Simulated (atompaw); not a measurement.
**A PAW (atompaw) potential for protactinium, from input to tests**

Aim: build the potential from the settings below, then test how well it stands in for the atom: scattering, ghost states and the plane-wave cutoff that it needs.

Method: atompaw 4.2.0.5, PBE, scalar-relativistic.

## 1. The atom and the settings

The settings as typed:

| Item | Value |
| --- | --- |
| element | protactinium (Pa, Z = 91) |
| type | PAW |
| frozen core | [Xe] 4f14 5d10 |
| valence charge | 13 |
| reference configuration | 5f2 6s2 6p6 6d1 7s2 7p0 |
| partial waves | 6s (bound): rc 2.65 bohr; 7s (bound): rc 2.88 bohr; 6p (bound): rc 2.75 bohr; 7p (bound, empty): rc 2.70 bohr; 6d (bound): rc 3.00 bohr; 6d channel at 2.05 Ry: rc 3.00 bohr; 5f (bound): rc 3.00 bohr; 5f channel at 0.6 Ry: rc 1.90 bohr |
| local potential | troulliermartins scheme with l = 4 at 0.5 Ry, radius 2.85 bohr |
| core correction | smooth core density matched at 2.45 bohr |
| augmentation charge | sinc compensation charge, radius 2.90 bohr; PAW radius 3.00 bohr; waves and projectors: custom rrkj gramschmidtortho |

The outer shells as boxes (Hund's rule for the drawing; the calculation is spin-unpolarised):

```
[Xe] core
4f [↑↓][↑↓][↑↓][↑↓][↑↓][↑↓][↑↓]
5d [↑↓][↑↓][↑↓][↑↓][↑↓]
5f [↑ ][↑ ][  ][  ][  ][  ][  ]
6s [↑↓]
6p [↑↓][↑↓][↑↓]
6d [↑ ][  ][  ][  ][  ]
7s [↑↓]
7p [  ][  ][  ]
```

An earlier all-electron run gives the scale for the radii.

All-electron outer shells of the reference configuration (PBE, scalar-relativistic, ld1.x):

```csv
shell,level (eV),outermost node (bohr),outermost maximum (bohr)
5p,-196.92,0.41,0.71
5d,-93.11,0.43,0.82
6s,-45.67,0.80,1.39
6p,-22.40,0.91,1.65
7s,-4.16,1.79,3.54
6d,-2.37,1.10,2.46
5f,-2.35,0.45,1.11
7p,-1.16,2.27,5.02
```

## 2. Generating the potential

Pa.input

```
Pa 91
GGA-PBE scalarrelativistic loggrid 2001 logderivrange -5 5 251
7 7 6 5 0 0
7 1 0
6 2 1
5 3 2
0 0 0
c
c
c
c
c
v
v
c
c
c
c
v
v
c
c
c
v
c
v
3
3.00 2.90 2.85 2.45
n
n
y
2.05
n
y
0.6
n
custom rrkj gramschmidtortho sinc
4 0.5 troulliermartins
2.65
2.88
2.75
2.70
3.00
3.00
3.00
1.90
PWSCFOUT
UPFDX 0.0125d0 UPFXMIN -7.d0 UPFZMESH 91.d0
END
```

Command:

```bash
$ atompaw < Pa.input > Pa.log
```

What the program wrote to the file Pa (summary file):

```text
 Completed calculations for Pa (AE)

 Exchange-correlation type: GGA, Perdew-Burke-Ernzerhof

 Radial integration grid is logarithmic 
 r0 =   7.6178356E-05 h =   6.9322304E-03   n =      2001 rmax =   8.0000000E+01

 Scalar relativistic calculation

 AEatom converged in  35 iterations
   nz     =  91.00
   delta  =       5.206590673066E-15

 All Electron Orbital energies:         
  n  l      occupancy      energy
  1  0      2.0000000E+00 -8.3093715E+03
  2  0      2.0000000E+00 -1.5471092E+03
  3  0      2.0000000E+00 -3.8909381E+02
  4  0      2.0000000E+00 -9.8399727E+01
  5  0      2.0000000E+00 -2.1656569E+01
  6  0      2.0000000E+00 -3.3569930E+00
  7  0      2.0000000E+00 -3.0588316E-01
  2  1      6.0000000E+00 -1.2892156E+03
  3  1      6.0000000E+00 -3.1733895E+02
  4  1      6.0000000E+00 -7.4963169E+01
  5  1      6.0000000E+00 -1.4473372E+01
  6  1      6.0000000E+00 -1.6462959E+00
  7  1      0.0000000E+00 -8.5567948E-02
  3  2      1.0000000E+01 -2.5425445E+02
  4  2      1.0000000E+01 -5.1083706E+01
  5  2      1.0000000E+01 -6.8433777E+00
  6  2      1.0000000E+00 -1.7388005E-01
  4  3      1.4000000E+01 -2.5642161E+01
  5  3      2.0000000E+00 -1.7265164E-01

 Total energy
   Total                    :   -54411.82733045876375

 ---
 Completed calculations for Pa (SC)

 Exchange-correlation type: GGA, Perdew-Burke-Ernzerhof

 Radial integration grid is logarithmic 
 r0 =   7.6178356E-05 h =   6.9322304E-03   n =      2001 rmax =   8.0000000E+01

 Scalar relativistic calculation

 SCatom converged in   4 iterations
   nz     =  91.00
   delta  =       4.907638492274E-15

 Valence Electron Orbital energies:         
  n  l      occupancy      energy
   6  0      2.0000000E+00 -3.3569930E+00
   7  0      2.0000000E+00 -3.0588316E-01
   6  1      6.0000000E+00 -1.6462959E+00
   7  1      0.0000000E+00 -8.5567942E-02
   6  2      1.0000000E+00 -1.7388004E-01
   5  3      2.0000000E+00 -1.7265164E-01

 Total energy
   Total                    :   -54411.82733045665373
   Valence                  :     -995.62538725634101

 PAW parameters: 
       lmax =            3
         rc =    3.0133648230640806     
        irc =         1528
   rc_shape =    2.9107049196999348     
    rc_vloc =    2.8507954230830941     
    rc_core =    2.4645692003342226     
   Vloc: Norm-conserving Troullier-Martins with l= 4;e=   5.0000E-01
   Projector type: RRKJ pseudization + Gram-Schmidt ortho.
   Sinc^2 compensation charge shape zeroed at   2.9107E+00

 Number of basis functions     8
 No.   n  nodes  l      Energy         Cp coeff         Occ
  1    6    5    0   -0.3356993E+01  0.1000000E+01  0.2000000E+01
  2    7    6    0   -0.3058832E+00 -0.6049000E-01  0.2000000E+01
  3    6    4    1   -0.1646296E+01  0.1000000E+01  0.6000000E+01
  4    7    5    1   -0.8556794E-01 -0.1281720E+00  0.0000000E+00
  5    6    3    2   -0.1738800E+00  0.1000000E+01  0.1000000E+01
  6  999    4    2    0.2050000E+01 -0.1802774E+00  0.0000000E+00
  7    5    1    3   -0.1726516E+00  0.1000000E+01  0.2000000E+01
  8  999    2    3    0.6000000E+00  0.1080642E+01  0.0000000E+00

 Eigenvalues of overlap operator (in the basis of projectors):
    1        9.95751247E-02
    2        1.04228118E-01
    3        2.78834397E-01
    4        7.25123727E-01
    5        2.03183697E+00
    6        3.50513955E+00
    7        3.76244762E+00
    8        1.85047528E+01

 Orbital leakage outside PAW augmentation regions
   orb  is_core?  %out_of_sphere
   1 0    T           0.00
   2 0    T           0.00
   3 0    T           0.00
   4 0    T          -0.00
   5 0    T           0.00
   6 0    F           0.68
   7 0    F          79.71
   2 1    T           0.00
   3 1    T           0.00
   4 1    T           0.00
   5 1    T           0.00
   6 1    F           5.04
   7 1    F          95.65
   3 2    T           0.00
   4 2    T           0.00
   5 2    T           0.00
   6 2    F          51.24
   4 3    T           0.00
   5 3    F           6.75

 Summary of PAW energies
   Total valence energy     :   -995.62538609654428
   Smooth energy            :    -10.69623023909697
   One center               :   -984.92915585744731
   Smooth kinetic           :     22.22811835266611
   Vloc energy              :    -24.33802932209458
   Smooth exch-corr         :    -12.76636115218387
   One-center xc            :   -912.57173299901865
```

It took 10 s on 1 thread of AMD EPYC 9R45, shared host.

All-electron and pseudo partial waves u(r) = r·R(r), from the program's wave files:

```
r (bohr)    5f AE   5f PS
   0.115  -0.1806  0.0000
   0.231  -0.3975  0.0004
   0.346  -0.2635  0.0019
   0.462   0.0347  0.0059
   0.577   0.3275  0.0138
   0.692   0.5543  0.0269
   0.808   0.7059  0.0466
   0.923   0.7910  0.0731
   1.038   0.8280  0.1066
   1.154   0.8320  0.1465
   1.269   0.8146  0.1908
   1.385   0.7837  0.2378
   1.500   0.7452  0.2843
   1.615   0.7026  0.3278
   1.731   0.6580  0.3660
   1.846   0.6138  0.3960
   1.962   0.5704  0.4168
   2.077   0.5292  0.4273
   2.192   0.4903  0.4277
   2.308   0.4536  0.4191
   2.423   0.4198  0.4031
   2.538   0.3885  0.3820
   2.654   0.3595  0.3577
   2.769   0.3330  0.3328
   2.885   0.3086  0.3086
   3.000   0.2863  0.2863
```

## 3. Logarithmic derivatives

Taken from the files of the generation run. The phase is arctan(r·u′/u) with u = r·R, unwrapped, with energies in Ry. A pole is an energy at which the radial function vanishes at the test radius. The pseudo phase is shifted by a multiple of π to meet the all-electron one at the reference energy. Levels narrower than the energy grid can be missing from the poles. The last column is the largest difference on the grid between −1 and +1 Ry.

```tsv
channel	radius (bohr)	reference (Ry)	poles AE	poles PS	window around the reference with phases within 0.05 rad (Ry)	largest difference near zero (rad)
s	3.01	-0.31	-3.29, 2.65	-3.29, 0.92, 3.28	below 0.4	0.913
p	3.01	-0.09	-1.37, 4.44	-1.37, 3.88	below 4.1	0.005
d	3.01	-0.17	0.94	0.94	the whole range	0.000
f	3.01	-0.17	-0.02, 4.03	-0.02, 4.76	below 1.6	0.001
```

Phases (rad) along the scan:

```
E (Ry)    s AE    s PS    f AE    f PS
 -5.00   1.396   1.396   1.428   1.429
 -4.52   1.379   1.379   1.421   1.422
 -4.04   1.348   1.348   1.413   1.414
 -3.56   1.182   1.182   1.403   1.405
 -3.08  -1.700  -1.700   1.392   1.393
 -2.60  -1.770  -1.770   1.378   1.379
 -2.12  -1.814  -1.815   1.359   1.360
 -1.64  -1.868  -1.869   1.333   1.334
 -1.16  -1.951  -1.952   1.290   1.291
 -0.68  -2.114  -2.115   1.189   1.190
 -0.20  -2.558  -2.558  -0.848  -0.848
  0.28  -3.673  -3.709  -1.776  -1.776
  0.76  -4.299  -4.429  -1.937  -1.937
  1.24  -4.510  -7.472  -2.202  -2.196
  1.72  -4.610  -7.686  -3.047  -2.976
  2.20  -4.671  -7.764  -4.128  -4.049
  2.68  -4.715  -7.812  -4.461  -4.408
  3.16  -4.752  -7.846  -4.593  -4.548
  3.64  -4.787  -7.875  -4.668  -4.621
  4.12  -4.825  -7.899  -4.721  -4.668
  4.60  -4.873  -7.923  -4.767  -4.703
```

## 4. Cutoff and ghost test in a Bessel basis

This step uses the generator's waves and projectors in a separate script. Basis: spherical Bessel functions vanishing at 20 bohr, q² up to the cutoff; potential fixed at the reference.

All-electron valence levels (Ry): 6s -3.3570, 7s -0.3059, 6p -1.6463, 7p -0.0856, 6d -0.1739, 5f -0.1727. The lowest levels of each channel (Ry) by cutoff; the last column sums, over occupied levels, occupation times the distance from the level at 400 Ry. A positive value at high cutoff is not a bound level.

```
cutoff (Ry)     s #1     s #2     p #1     p #2     d #1     f #1  Σ f·Δε (mRy)
          8  -3.3563  -0.2947  -1.6396  -0.0770  -0.1714  -0.1098         192.0
         10  -3.3566  -0.3030  -1.6451  -0.0802  -0.1734  -0.1529          53.5
         12  -3.3567  -0.3054  -1.6460  -0.0828  -0.1738  -0.1683          12.2
         15  -3.3569  -0.3057  -1.6461  -0.0851  -0.1738  -0.1724           2.4
         18  -3.3570  -0.3058  -1.6462  -0.0854  -0.1739  -0.1725           1.2
         21  -3.3570  -0.3059  -1.6463  -0.0854  -0.1739  -0.1725           0.6
         25  -3.3570  -0.3059  -1.6463  -0.0855  -0.1739  -0.1726           0.4
         30  -3.3570  -0.3059  -1.6463  -0.0855  -0.1739  -0.1726           0.2
        400  -3.3570  -0.3059  -1.6463  -0.0855  -0.1739  -0.1727           0.0
```

The sum stays within 10 mRy from 15 Ry and within 1 mRy from 21 Ry. The sum leaves out empty levels, which can need more. Ghost test: no level below the all-electron spectrum of its channel (s, p, d, f tested).

## 5. Summary of results

```
                                                quantity                                              value
               cutoffs for 10 and 1 mRy, occupied levels                                    15 Ry and 21 Ry
                                            bound ghosts                                         none found
largest phase difference near zero energy, channels read                                          0.913 rad
         lowest eigenvalue of the overlap (Bessel basis)                                          0.097 (s)
        share of valence orbitals outside the PAW sphere  6s 1 %, 7s 80 %, 6p 5 %, 7p 96 %, 6d 51 %, 5f 7 %
                                                UPF file                                            written
```

The potential is soft on the atom at that tolerance: the looser tolerance needs 15 Ry. The slowest occupied level is 5f: taken alone it needs 15 Ry to come within 1 mRy, against 12 Ry for 7s. The Bessel-basis test finds no level below the valence levels. Near zero energy the largest phase difference among the channels read is 0.91 rad, in the s channel. The pseudo curves have a pole with no partner nearby in the atom's: s at 0.92 Ry. At positive energy that is a spurious or a displaced resonance.
